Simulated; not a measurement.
This script for a single point in a Gaussian basis of GeH₄O₂Si, SMILES O[SiH]1[O][GeH2]1 with the Python package of the program (0.2.0) holds a mistake.

The script reads `geh4o2si.xyz`:
```text
8

O    -1.72310    0.84220   -0.52000
Si   -0.07340    0.67130   -0.57380
O     0.51830    0.70110    1.00100
Ge    0.77380   -1.06220    0.71780
H    -2.08420    0.52520   -1.41870
H     0.75150    1.53750   -1.45120
H     2.22320   -1.45540    0.60380
H    -0.29400   -1.81690    1.58520
```

Script `energy_geh4o2si.py`:
```python
"""Single point of GeH4O2Si in a Gaussian basis."""

import sys
import warnings

import dft
import numpy as np

BASIS = "cc-pVDZ"
XC = "B3LYP"


def main() -> None:
    warnings.simplefilter("ignore", dft.DeckWarning)

    mol = dft.Crystal.molecule_from_extxyz("geh4o2si.xyz")

    job = (
        mol.calculation()
        .basis(gaussian=BASIS)
        .functional(XC)
        .forces()
    )
    try:
        data = job.report
    except dft.DftError as error:
        sys.exit(f"{type(error).__name__}: {error}")

    for key in ("converged", "free_energy_ev", "reference_energy_ev", "n_frozen", "n_occupied", "n_virtual"):
        print(f"{key:22s} {data[key]}")

    symbols = [site.symbol for site in mol.cartesian_sites]
    print("forces (eV/A)")
    for symbol, f in zip(symbols, data["forces_ev_ang"]):
        print(f"  {symbol:2s} {f[0]:9.4f} {f[1]:9.4f} {f[2]:9.4f}")

    charges = data["charge_distribution"]
    dipole = np.array(charges["dipole_moment_e_ang"]) * 4.803205
    print("dipole (D): {:.3f} {:.3f} {:.3f}, length {:.3f}".format(*dipole, np.linalg.norm(dipole)))
    print("atom  Mulliken   Lowdin")
    for symbol, m, l in zip(symbols, charges["mulliken_charges_e"], charges["lowdin_charges_e"]):
        print(f"{symbol:4s} {m:9.3f} {l:8.3f}")


if __name__ == "__main__":
    main()
```

```console
$ python energy_geh4o2si.py
Traceback (most recent call last):
  File "energy_geh4o2si.py", line 46, in <module>
    main()
    ~~~~^^
  File "energy_geh4o2si.py", line 25, in main
    data = job.report
           ^^^^^^^^^^
AttributeError: 'Calculation' object has no attribute 'report'
$ echo $?
1
```

What is wrong, and how is it mended?

The fault: the calculation is never run. The change:

`energy_geh4o2si.py`:
```python
"""Single point of GeH4O2Si in a Gaussian basis."""

import sys
import warnings

import dft
import numpy as np

BASIS = "cc-pVDZ"
XC = "B3LYP"


def main() -> None:
    warnings.simplefilter("ignore", dft.DeckWarning)

    mol = dft.Crystal.molecule_from_extxyz("geh4o2si.xyz")

    job = (
        mol.calculation()
        .basis(gaussian=BASIS)
        .functional(XC)
        .forces()
    )
    try:
        data = job.run(threads=1, pin="off").report
    except dft.DftError as error:
        sys.exit(f"{type(error).__name__}: {error}")

    for key in ("converged", "free_energy_ev", "reference_energy_ev", "n_frozen", "n_occupied", "n_virtual"):
        print(f"{key:22s} {data[key]}")

    symbols = [site.symbol for site in mol.cartesian_sites]
    print("forces (eV/A)")
    for symbol, f in zip(symbols, data["forces_ev_ang"]):
        print(f"  {symbol:2s} {f[0]:9.4f} {f[1]:9.4f} {f[2]:9.4f}")

    charges = data["charge_distribution"]
    dipole = np.array(charges["dipole_moment_e_ang"]) * 4.803205
    print("dipole (D): {:.3f} {:.3f} {:.3f}, length {:.3f}".format(*dipole, np.linalg.norm(dipole)))
    print("atom  Mulliken   Lowdin")
    for symbol, m, l in zip(symbols, charges["mulliken_charges_e"], charges["lowdin_charges_e"]):
        print(f"{symbol:4s} {m:9.3f} {l:8.3f}")


if __name__ == "__main__":
    main()
```

After the fix:

Running `python energy_geh4o2si.py` prints:
```text
converged              True
free_energy_ev         -68556.44612179416
reference_energy_ev    -68556.44612179416
n_frozen               0
n_occupied             [33, 33]
n_virtual              [60, 60]
forces (eV/A)
  O    -1.3602   -0.2917   -2.4681
  Si    0.9884   -1.0165    0.6063
  O     0.2301    1.9690    1.0497
  Ge   -1.1840   -1.2687   -1.0611
  H     0.3439    0.7198    1.8473
  H    -0.2687    0.2317   -0.3243
  H     0.5960   -0.2952    0.4313
  H     0.6545   -0.0483   -0.0812
dipole (D): -0.173 -1.415 -2.465, length 2.847
atom  Mulliken   Lowdin
O       -0.325    0.121
Si       0.511   -0.096
O       -0.502   -0.008
Ge       0.302    0.133
H        0.188    0.016
H       -0.074   -0.065
H       -0.055   -0.060
H       -0.046   -0.042
```

Total energies depend on the basis set; only differences at equal settings carry meaning. The geometry is a force-field or estimated start, not a minimum of this method, and the basis set is short of its limit. The Löwdin charges here are taken after orthogonalising the functions within each atom; they differ from plain Löwdin charges, and their signs can be unphysical. b3lyp holds the VWN-RPA fit, as in Gaussian; the form of ORCA and Turbomole is b3lyp5. Wall time of the script: 5.4 s on 1 thread of Arm Neoverse V1, with other jobs on the host, peak memory 0.27 GiB.

(Lines on the test bed's own set-up are left out of the output.)
